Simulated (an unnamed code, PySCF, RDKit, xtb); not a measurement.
**Isomers of C5H11Ga, a sample narrowed down**

A sample of isomers of C5H11Ga is drawn. Aim: find which of them has the lowest free energy at 298.15 K, then its properties. The sample is small against all isomers, and the most stable one of this formula need not be in it.

Plan: many cheap relaxations first (GFN2-xTB), then density-functional screening, relaxation at r2SCAN-D4/def2-SVP, vibrations (at GFN2-xTB) and a final energy. The numbers are computed, not measured.

2 further runs of the same task are left out: 1 for a known fault of the program, 1 set aside as unsound or not needed.

### Step 1. Possible bonding patterns

Isomers were taken from a list of plausible structures; this is a sample, not all of them. That gives 11 candidates.

```csv
label,SMILES,spin
c115,C=[CH][GaH][CH](C)C,singlet
c138,C1C[CH2][GaH][CH2]C1,singlet
c317,[CH3][Ga]1[CH2]CC[CH2]1,singlet
c380,C=C(C)[CH2][GaH][CH3],singlet
c618,[GaH2][CH]1CCCC1,singlet
c643,[CH3][GaH][CH]=C(C)C,singlet
c658,CC[C@@H]1C[C@@H]1[GaH2],singlet
c695,[CH3][GaH][CH]1CCC1,singlet
c890,C=CC[CH2][GaH][CH3],singlet
c910,C[C@@H]1CC[CH2][GaH]1,singlet
c934,C[C@@H]1C[CH2][GaH][CH2]1,singlet
```

Candidates are built by distance geometry, with a force field where one applies, in up to four conformers (letters a to d).

### Step 2. First filter: tight binding

All 32 starts are relaxed the same way. One of them, c658b (taken from a list of plausible isomers, embedded by distance geometry and UFF), in full:

The input, start.xyz:

```xyz
17
c658b
C     -2.201239     1.951356     0.027432
C     -1.845942     0.513824    -0.144488
C     -0.770346     0.330939    -1.188825
C      0.030700    -0.980280    -1.116311
C      0.627256     0.294975    -0.615046
Ga     3.193763     0.196022     0.504422
H     -2.531256     2.455005    -0.883821
H     -2.980149     2.111815     0.786169
H     -1.339723     2.496337     0.420890
H     -2.791255    -0.005678    -0.550413
H     -1.592704     0.061304     0.847004
H     -0.844132     0.800593    -2.180201
H      0.409905    -1.350772    -2.055297
H     -0.299395    -1.680456    -0.289867
H      1.374334     0.670484    -1.306428
H      0.906089     1.098492     1.456725
H      0.461333    -0.932878     2.269794
```

Run with:

```console
$ xtb start.xyz --gfn 2 --opt
```

What it wrote (excerpt; [...] marks lines left out):

```text
* xtb version 6.7.1
[...]
          :  # basis functions                  41          :
[...]
          :  # electrons                        34          :
[...]
          :  Hamiltonian                  GFN2-xTB          :
[...]
          :  net charge                          0          :
          :  unpaired electrons                  0          :
[...]
   *** convergence criteria satisfied after 17 iterations ***
[...]
   *** GEOMETRY OPTIMIZATION CONVERGED AFTER 33 ITERATIONS ***
[...]
   *** convergence criteria satisfied after 3 iterations ***
[...]
         ::                     SUMMARY                     ::
         :::::::::::::::::::::::::::::::::::::::::::::::::::::
         :: total energy             -17.478857658751 Eh    ::
         :: gradient norm              0.000256433649 Eh/a0 ::
         :: HOMO-LUMO gap              4.206727129022 eV    ::
         ::.................................................::
         :: SCC energy               -17.729994787422 Eh    ::
         :: -> isotropic ES            0.024415397789 Eh    ::
         :: -> anisotropic ES          0.008265570678 Eh    ::
         :: -> anisotropic XC          0.010736995175 Eh    ::
         :: -> dispersion             -0.016294046292 Eh    ::
         :: repulsion energy           0.251137128671 Eh    ::
         :: add. restraining           0.000000000000 Eh    ::
         :: total charge              -0.000000000000 e     ::
         :::::::::::::::::::::::::::::::::::::::::::::::::::::
[...]
        17        2.0000           -0.3390509              -9.2260 (HOMO)
        18                         -0.1844565              -5.0193 (LUMO)
[...]
          | TOTAL ENERGY              -17.478857658751 Eh   |
          | GRADIENT NORM               0.000256433649 Eh/α |
          | HOMO-LUMO GAP               4.206727129022 eV   |
           -------------------------------------------------
[...]
```

### Step 3. The minima found

21 of the 32 relaxations converged; 1 ended on a minimum already found. 20 distinct structures remain:

```csv
label,start,SMILES after,spin,energy (kcal/mol),note
c695b,drawn,[CH3][CH]1[CH2][CH2][CH2]1.[GaH] ‡,singlet,-0.3,fell apart
c934d,drawn,[CH3][CH2][CH]([CH3])[CH2][Ga] ‡,singlet,0.0,bonds changed
c658b,drawn,[CH3][CH2][CH]1[CH2][CH2]1.[GaH] ‡,singlet,6.9,fell apart
c695a,drawn,[CH2]1[CH2][CH2][CH2]1.[CH3][Ga] ‡,singlet,12.8,fell apart
c695c,drawn,[CH4].[Ga][CH]1[CH2][CH2][CH2]1 ‡,singlet,16.5,fell apart
c618a,drawn,[Ga][CH]1[CH2][CH2][CH2][CH2]1.[H][H] ‡,singlet,17.1,fell apart
c643c,drawn,[CH3][C]([CH3])[CH][Ga].[CH4] ‡,singlet,18.5,fell apart
c643d,drawn,[CH3][C]([CH3])[CH][Ga].[CH4] ‡,singlet,18.8,fell apart
c658c,drawn,CC[C@@H]1C[C@@H]1[GaH2],singlet,24.2,
c115b,drawn,[CH2][CH][Ga].[CH3][CH2][CH3] ‡,singlet,26.7,fell apart
c115a,drawn,[CH2][CH][Ga].[CH3][CH2][CH3] ‡,singlet,27.3,fell apart
c115d,drawn,[CH2][CH][Ga].[CH3][CH2][CH3] ‡,singlet,28.0,fell apart
c643b,drawn,[CH3][GaH][CH]=C(C)C,singlet,28.8,
c380c,drawn,C=C(C)[CH2][GaH][CH3],singlet,29.5,
c380d,drawn,C=C(C)[CH2][GaH][CH3],singlet,29.7,
c890a,drawn,C=CC[CH2][GaH][CH3],singlet,35.4,
c890c,drawn,C=CC[CH2][GaH][CH3],singlet,38.3,
c317b,drawn,[CH3][CH2][CH2][CH][Ga][CH3] ‡,singlet,51.1,bonds changed
c138a,drawn,[CH2][CH2][CH2][CH2][CH3].[Ga] ‡,singlet,99.3,fell apart
c317a,drawn,[CH2][CH2][CH2][CH2][CH3].[Ga] ‡,singlet,100.4,fell apart
```

‡ marks the bonded skeleton alone, with all bonds drawn single: no Lewis structure was assigned that passes a check against the bond lengths.

### Step 4. Second filter: single points

A choice of the minima (the low ones first, few conformers of a pattern, up to a cap) and the lowest that fell apart get a single point at r2SCAN-D4/def2-SVP on the tight-binding geometry, and one at HF/STO-3G for comparison. The lowest singlets are also tried as triplets at the same geometry (label ending in t). The first, c934d:

The input, input.yaml:

```yaml
crystal:
  periodic: [false, false, false]
  atoms:
    - symbol: C
      position_ang: [-0.226398, 1.432821, 0.121465]
    - symbol: C
      position_ang: [0.041687, -0.059821, 0.332143]
    - symbol: C
      position_ang: [0.986793, -0.290124, 1.523396]
    - symbol: C
      position_ang: [2.429960, 0.130031, 1.280239]
    - symbol: C
      position_ang: [0.556321, -0.744816, -0.947194]
    - symbol: Ga
      position_ang: [1.443094, -2.698616, -0.687269]
    - symbol: H
      position_ang: [-0.960879, 1.571346, -0.669803]
    - symbol: H
      position_ang: [0.683684, 1.951921, -0.171884]
    - symbol: H
      position_ang: [-0.611126, 1.895401, 1.030190]
    - symbol: H
      position_ang: [-0.914783, -0.527805, 0.606158]
    - symbol: H
      position_ang: [0.972567, -1.365311, 1.765339]
    - symbol: H
      position_ang: [0.599849, 0.245826, 2.394327]
    - symbol: H
      position_ang: [3.030444, -0.046448, 2.170985]
    - symbol: H
      position_ang: [2.490226, 1.185214, 1.031768]
    - symbol: H
      position_ang: [2.859664, -0.443926, 0.454424]
    - symbol: H
      position_ang: [-0.281709, -0.760089, -1.667594]
    - symbol: H
      position_ang: [1.297955, -0.071420, -1.417569]
basis:
  gaussian:
    orbitals: def2-SVP
hamiltonian:
  xc: r2scan
  dispersion: d4
scf:
  lower_state_search: off
```

Run with:

```console
$ dft run input.yaml --threads 4 --pin off --max-ram 7830MiB --events-out events.jsonl --progress --plain --runs-dir runs
```

What it wrote (excerpt; [...] marks lines left out):

```text
Warning: RAYON_NUM_THREADS=4 ignored (pool sized by the plan → 4); use --threads N
Functional definition: r2SCAN
  name "r2SCAN"
[...]
1783 factors; their error is unknown
[...]
mean field -57727.72886739 eV, -2121.4549066167 hartree, gradient 8.6e-6 eV, S^2 0.000000; 0 other end points of the search recorded, 0 dependent functions left out
reference -57727.72887974 eV, -2121.4549070706 hartree; 36, 36 occupied and 121, 121 virtual orbitals, 1783 factors
Total energy: -57727.84422942 eV, -2121.4591460930 hartree
Checks for a lower state left out: stability, starts, cluster_reference, orbital_swaps, neighbouring_geometries, increment
```

Run time: 2.6 s. Hardware: 4 threads of Arm Neoverse V1, shared host; peak memory 0.22 GiB.

Relative energies in kcal/mol, each column from its lowest structure that stays in one piece:

```csv
label,SMILES,spin,GFN2-xTB,HF/STO-3G,r2SCAN-D4/def2-SVP
c934d,[CH3][CH2][CH]([CH3])[CH2][Ga] ‡,singlet,0.0,5.2,0.0
c643b,[CH3][GaH][CH]=C(C)C,singlet,28.8,0.0,2.8
c380c,C=C(C)[CH2][GaH][CH3],singlet,29.5,9.3,5.2
c380d,C=C(C)[CH2][GaH][CH3],singlet,29.7,9.1,5.7
c658c,CC[C@@H]1C[C@@H]1[GaH2],singlet,24.2,7.2,16.1
c695b,[CH3][CH]1[CH2][CH2][CH2]1.[GaH] ‡,singlet,-0.3,66.3,39.9
c934dt,[CH3][CH2][CH]([CH3])[CH2][Ga] ‡,triplet,–,–,43.7
c643bt,[CH3][GaH][CH]=C(C)C,triplet,–,–,85.2
c380ct,C=C(C)[CH2][GaH][CH3],triplet,–,–,90.5
```

‡ marks the bonded skeleton alone, with all bonds drawn single: no Lewis structure was assigned that passes a check against the bond lengths.

### Step 5. Refinement at r2SCAN-D4/def2-SVP

4 candidates are relaxed at r2SCAN-D4/def2-SVP (chosen among the lowest in one piece, one conformer a pattern). The first, c934d:

The input, input.yaml:

```yaml
basis:
  gaussian:
    orbitals: def2-SVP
crystal:
  periodic: [false, false, false]
  atoms:
    - {symbol: C, position_ang: [-0.226398, 1.432821, 0.121465]}
    - {symbol: C, position_ang: [0.041687, -0.059821, 0.332143]}
    - {symbol: C, position_ang: [0.986793, -0.290124, 1.523396]}
    - {symbol: C, position_ang: [2.429960, 0.130031, 1.280239]}
    - {symbol: C, position_ang: [0.556321, -0.744816, -0.947194]}
    - {symbol: Ga, position_ang: [1.443094, -2.698616, -0.687269]}
    - {symbol: H, position_ang: [-0.960879, 1.571346, -0.669803]}
    - {symbol: H, position_ang: [0.683684, 1.951921, -0.171884]}
    - {symbol: H, position_ang: [-0.611126, 1.895401, 1.030190]}
    - {symbol: H, position_ang: [-0.914783, -0.527805, 0.606158]}
    - {symbol: H, position_ang: [0.972567, -1.365311, 1.765339]}
    - {symbol: H, position_ang: [0.599849, 0.245826, 2.394327]}
    - {symbol: H, position_ang: [3.030444, -0.046448, 2.170985]}
    - {symbol: H, position_ang: [2.490226, 1.185214, 1.031768]}
    - {symbol: H, position_ang: [2.859664, -0.443926, 0.454424]}
    - {symbol: H, position_ang: [-0.281709, -0.760089, -1.667594]}
    - {symbol: H, position_ang: [1.297955, -0.071420, -1.417569]}
scf:
  lower_state_search: "off"
hamiltonian:
  xc: {name: r2SCAN}
  dispersion: d4
relax:
  f_tol: 0.006
```

Run with:

```console
$ dft run input.yaml --threads 4 --pin off --max-ram 7830MiB --events-out events.jsonl --progress --plain --runs-dir runs
```

What it wrote:

```text
Warning: RAYON_NUM_THREADS=4 ignored (pool sized by the plan → 4); use --threads N
The last accepted step is kept in runs//last_step.txt (removed where the run ends without a failure and the disk answers)
[... 2 set-up lines as earlier in the session ...]
  parameter k0 = 0.174
  parameter k1 = 0.065
  parameter a1 = 4.9479
  exchange = r2scan_x(k0 = k0, k1 = k1, a1 = a1)
  correlation = r2scan_c
these checks for a lower state are left out or cut short: stability, starts, cluster_reference, orbital_swaps, neighbouring_geometries, increment
1783 factors; their error is unknown
mean field evaluation 1: about -57711.4187 eV, gradient 7.9e1 eV
mean field evaluation 2: about -57572.3742 eV, gradient 2.0e2 eV
mean field evaluation 4: about -57727.4505 eV, gradient 1.2e1 eV
mean field evaluation 8: about -57727.8159 eV, gradient 4.1e-1 eV
mean field evaluation 16: about -57727.7289 eV, gradient 2.1e-3 eV
mean field -57727.72886563 eV, -2121.4549065521 hartree, gradient 6.7e-6 eV, S^2 0.000000; 0 other end points of the search recorded, 0 dependent functions left out
the calculation of the forces begins
reference -57727.72887798 eV, -2121.4549070059 hartree; 36, 36 occupied and 121, 121 virtual orbitals, 1783 factors
relax step   1: F+E_penalty+E_count = -57727.84421531 eV  Δ(F+E_penalty+E_count) = +0.000e0 eV  max|allowed force component| = 8.678e-1 eV/Å  Δτ_max = 0.0000 Å  (19 SCF iters, accepted)
these checks for a lower state are left out or cut short: stability, starts, cluster_reference, orbital_swaps, neighbouring_geometries, increment
1783 factors; their error is unknown
mean field -57727.83438032 eV, -2121.4587841451 hartree, gradient 2.3e-6 eV, S^2 0.000000; 0 other end points of the search recorded, 0 dependent functions left out
the calculation of the forces begins
reference -57727.83439267 eV, -2121.4587845991 hartree; 36, 36 occupied and 121, 121 virtual orbitals, 1783 factors
relax step   2: F+E_penalty+E_count = -57727.94975811 eV  Δ(F+E_penalty+E_count) = -1.055e-1 eV  max|allowed force component| = 2.632e-1 eV/Å  Δτ_max = 0.1114 Å  (19 SCF iters, accepted)
these checks for a lower state are left out or cut short: stability, starts, cluster_reference, orbital_swaps, neighbouring_geometries, increment
1783 factors; their error is unknown
mean field evaluation 32: about -57727.9243 eV, gradient 6.3e-3 eV
mean field -57727.84086773 eV, -2121.4590225531 hartree, gradient 2.4e-6 eV, S^2 0.000000; 0 other end points of the search recorded, 0 dependent functions left out
the calculation of the forces begins
reference -57727.84088009 eV, -2121.4590230072 hartree; 36, 36 occupied and 121, 121 virtual orbitals, 1783 factors
relax step   3: F+E_penalty+E_count = -57727.95632324 eV  Δ(F+E_penalty+E_count) = -6.565e-3 eV  max|allowed force component| = 5.342e-2 eV/Å  Δτ_max = 0.0246 Å  (20 SCF iters, accepted)
[... from here on, the SCF cycles and remarks between the steps are left out ...]
relax step   4: F+E_penalty+E_count = -57727.95686663 eV  Δ(F+E_penalty+E_count) = -5.434e-4 eV  max|allowed force component| = 2.299e-2 eV/Å  Δτ_max = 0.0151 Å  (20 SCF iters, accepted)
relax step   5: F+E_penalty+E_count = -57727.95743728 eV  Δ(F+E_penalty+E_count) = -5.706e-4 eV  max|allowed force component| = 1.552e-2 eV/Å  Δτ_max = 0.0375 Å  (20 SCF iters, accepted)
relax step   6: F+E_penalty+E_count = -57727.95789296 eV  Δ(F+E_penalty+E_count) = -4.557e-4 eV  max|allowed force component| = 8.246e-3 eV/Å  Δτ_max = 0.0383 Å  (20 SCF iters, accepted)
relax step   7: F+E_penalty+E_count = -57727.95839862 eV  Δ(F+E_penalty+E_count) = -5.057e-4 eV  max|allowed force component| = 2.685e-2 eV/Å  Δτ_max = 0.0893 Å  (20 SCF iters, accepted)
relax step   8: F+E_penalty+E_count = -57727.95852299 eV  Δ(F+E_penalty+E_count) = -1.244e-4 eV  max|allowed force component| = 1.700e-2 eV/Å  Δτ_max = 0.0273 Å  (20 SCF iters, accepted)
relax step   9: F+E_penalty+E_count = -57727.95863895 eV  Δ(F+E_penalty+E_count) = -1.160e-4 eV  max|allowed force component| = 5.740e-3 eV/Å  Δτ_max = 0.0357 Å  (20 SCF iters, accepted)
relax step  10: F+E_penalty+E_count = -57727.95866586 eV  Δ(F+E_penalty+E_count) = -2.691e-5 eV  max|allowed force component| = 2.620e-3 eV/Å  Δτ_max = 0.0148 Å  (20 SCF iters, accepted)
these checks for a lower state are left out or cut short: stability, starts, cluster_reference, orbital_swaps, neighbouring_geometries, increment
1783 factors; their error is unknown
mean field -57727.84376444 eV, -2121.4591290054 hartree, gradient 2.3e-6 eV, S^2 0.000000; 0 other end points of the search recorded, 0 dependent functions left out
the calculation of the forces begins
reference -57727.84377687 eV, -2121.4591294619 hartree; 36, 36 occupied and 121, 121 virtual orbitals, 1783 factors
relax step  11: F+E_penalty+E_count = -57727.95867129 eV  Δ(F+E_penalty+E_count) = -5.431e-6 eV  max|allowed force component| = 3.397e-3 eV/Å  Δτ_max = 0.0063 Å  (21 SCF iters, accepted)
Total energy: -57727.95868371 eV, -2121.4633522107 hartree
Atom 0 at    -0.237921     1.415721     0.114277 Å, force     0.000488    -0.000318    -0.001098 eV/Å
Atom 1 at     0.055794    -0.072408     0.327375 Å, force    -0.001954     0.002288     0.000746 eV/Å
Atom 2 at     1.016854    -0.304104     1.512634 Å, force     0.001316    -0.001806     0.000819 eV/Å
Atom 3 at     2.448132     0.183790     1.308244 Å, force    -0.000852    -0.000779    -0.001462 eV/Å
Atom 4 at     0.547468    -0.763452    -0.957474 Å, force     0.000396     0.000508     0.003397 eV/Å
Atom 5 at     1.118442    -2.715824    -0.736621 Å, force     0.000338    -0.000409    -0.000401 eV/Å
Atom 6 at    -0.998620     1.554695    -0.670457 Å, force     0.000084     0.000385    -0.000061 eV/Å
Atom 7 at     0.665249     1.959018    -0.210418 Å, force    -0.000052     0.000469    -0.000119 eV/Å
Atom 8 at    -0.609781     1.896641     1.035874 Å, force     0.000155    -0.000328    -0.000224 eV/Å
Atom 9 at    -0.901289    -0.549643     0.618322 Å, force     0.000449    -0.000933    -0.000112 eV/Å
Atom 10 at     1.037798    -1.389915     1.743619 Å, force     0.000617     0.000744    -0.000404 eV/Å
Atom 11 at     0.594631     0.175311     2.414740 Å, force    -0.001496     0.000198    -0.000485 eV/Å
Atom 12 at     3.058428     0.002601     2.206766 Å, force    -0.000261    -0.000038    -0.000081 eV/Å
Atom 13 at     2.485262     1.264727     1.098371 Å, force    -0.000199    -0.000270     0.000167 eV/Å
Atom 14 at     2.944860    -0.329855     0.468208 Å, force     0.000730     0.000043    -0.000485 eV/Å
Atom 15 at    -0.238390    -0.713311    -1.739095 Å, force    -0.000858    -0.000042    -0.000057 eV/Å
Atom 16 at     1.410432    -0.209808    -1.385244 Å, force     0.001100     0.000289    -0.000140 eV/Å
Dipole moment:    -0.047215     0.176963     0.002133 e Å
Checks for a lower state left out: stability, starts, cluster_reference, orbital_swaps, neighbouring_geometries, increment
```

It took 32 s on 4 threads of Arm Neoverse V1, shared host; peak memory 0.24 GiB.

Energy change by step (eV): 0.0000, -0.1055, -0.1121, -0.1127, -0.1132, -0.1137, -0.1142, -0.1143, -0.1144, -0.1145, -0.1145.

After the run. Bond lengths: C1–C2 1.532 Å, C2–C3 1.543 Å, C3–C4 1.526 Å, C2–C5 1.540 Å, C5–Ga6 2.046 Å, C1–H7 1.102 Å, C1–H8 1.103 Å, C1–H9 1.104 Å, C2–H10 1.108 Å, C3–H11 1.110 Å, C3–H12 1.105 Å, C4–H13 1.101 Å, C4–H14 1.102 Å, C4–H15 1.103 Å, C5–H16 1.110 Å, C5–H17 1.111 Å. Some angles: C1–C2–C3 111.8°, C1–C2–C5 112.4°, C3–C2–C5 112.0°, C2–C3–C4 115.7°, C2–C5–Ga6 115.3°, C1–C2–H10 106.8°, C3–C2–H10 105.8°, C5–C2–H10 107.6°, C2–C1–H7 110.7°, C2–C1–H8 111.3°.

(Part 1 of 3 ends here.)
